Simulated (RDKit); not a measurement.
**B2AsH5O (SMILES BOB[AsH2]): extended Hückel**

We compute the charge distribution of B2AsH5O. Input form: a Python script.

The calculation is run with RDKit 2026.09.1.

1 further run of the same task is left out (set aside as unsound or not needed).

### 1 The structure to begin with

The species is B2AsH5O (9 atoms), meant as a singlet with charge 0. SMILES: `BOB[AsH2]`. Geometry: a GFN2-xTB relaxation, a rough one for these elements and not checked as a minimum. This is one conformer, not always the lowest.

Bond lengths: B1–O2 1.298 Å, O2–B3 1.292 Å, B3–As4 2.052 Å, B1–H5 1.180 Å, B1–H6 1.180 Å, B3–H7 1.185 Å, As4–H8 1.505 Å, As4–H9 1.505 Å. Angles: B1–O2–B3 178.4°, O2–B3–As4 121.6°, O2–B1–H5 119.3°, O2–B1–H6 119.4°, O2–B3–H7 119.0°, As4–B3–H7 119.5°, B3–As4–H8 92.5°, B3–As4–H9 94.4°, H5–B1–H6 121.4°, H8–As4–H9 89.8°.

### 2 The charge distribution at extended Hückel

File mol.xyz:

```xyz
9

B     -0.001370     1.903810     0.275760
O      0.235280     0.634520     0.411970
B      0.438330    -0.635540     0.532070
As    -0.857200    -2.011010    -0.269250
H     -0.662680     2.456680     1.081140
H      0.451020     2.480620    -0.648350
H      1.379620    -1.010660     1.146860
H      0.231970    -2.664210    -1.075910
H     -1.214980    -1.154200    -1.454290
```

File run.py:

```python
# eht eht with RDKit
import json
import numpy as np
from rdkit import Chem
from rdkit.Chem import AllChem
from rdkit.Chem import rdDetermineBonds
from rdkit.Chem import rdEHTTools

mol = Chem.MolFromXYZFile("mol.xyz")
symbols = [a.GetSymbol() for a in mol.GetAtoms()]
start = mol.GetConformer().GetPositions().copy()

ok, res = rdEHTTools.RunMol(mol, keepOverlapAndHamiltonianMatrices=True)
if not ok:
    raise RuntimeError("the extended Hueckel run failed")
eps = np.array(res.GetOrbitalEnergies())
nel = res.numElectrons
homo = (nel + 1) // 2 - 1
print(f"{res.numOrbitals} orbitals, {nel} valence electrons, sum of one-electron energies {res.totalEnergy:.4f} eV")
for i in range(max(0, homo - 3), min(len(eps), homo + 4)):
    print(f"{i + 1:4d} {eps[i]:10.4f} eV", "(HOMO)" if i == homo else "(LUMO)" if i == homo + 1 else "")
q = np.array(res.GetAtomicCharges())
print("Mulliken charges:", " ".join(f"{a}{i + 1}={c:+.3f}" for i, (a, c) in enumerate(zip(symbols, q))))
op = res.GetReducedOverlapPopulationMatrix()
pairs = [(k, i, op[i * (i + 1) // 2 + k]) for i in range(len(symbols)) for k in range(i) if abs(op[i * (i + 1) // 2 + k]) > 0.1]
print("reduced overlap populations above 0.1")
for k, i, p in pairs:
    print(f"  {symbols[k]}{k + 1}-{symbols[i]}{i + 1} {p:7.3f}")
json.dump(dict(symbols=symbols, start=start.tolist(), energy=res.totalEnergy * 23.060548, homo=eps[homo], lumo=eps[homo + 1] if homo + 1 < len(eps) else None, orbital_energies=eps.round(4).tolist(), charges_mulliken=q.tolist(), bond_orders=[[k + 1, i + 1, round(p, 4)] for k, i, p in pairs], nel=nel), open("results.json", "w"))
```

Launch:

```sh
python run.py
```

Standard output:

```text
21 orbitals, 22 valence electrons, sum of one-electron energies -385.0555 eV
   8   -15.0483 eV
   9   -14.0703 eV
  10   -13.8258 eV
  11   -12.6792 eV (HOMO)
  12    -7.3102 eV (LUMO)
  13    -6.8704 eV
  14    -1.4273 eV
Mulliken charges: B1=+0.817 O2=-0.778 B3=+0.798 As4=-0.089 H5=-0.218 H6=-0.217 H7=-0.229 H8=-0.039 H9=-0.045
reduced overlap populations above 0.1
  B1-O2   0.755
  O2-B3   0.752
  B3-As4   0.801
  B1-H5   0.794
  B1-H6   0.795
  B3-H7   0.790
  As4-H8   0.733
  As4-H9   0.736
```

It took 0.16 s on 1 thread of Arm Neoverse V2, shared host.

Atomic charges (e):

```csv
atom,Mulliken
B1,+0.817
O2,-0.778
B3,+0.798
As4,-0.089
H5,-0.218
H6,-0.217
H7,-0.229
H8,-0.039
H9,-0.045
```

### 3 Outcome

Level: extended Hückel.

```
               quantity         value
sum of orbital energies  -14.15053 Eh
            HOMO energy     -12.68 eV
            LUMO energy      -7.31 eV
          HOMO–LUMO gap       5.37 eV
```
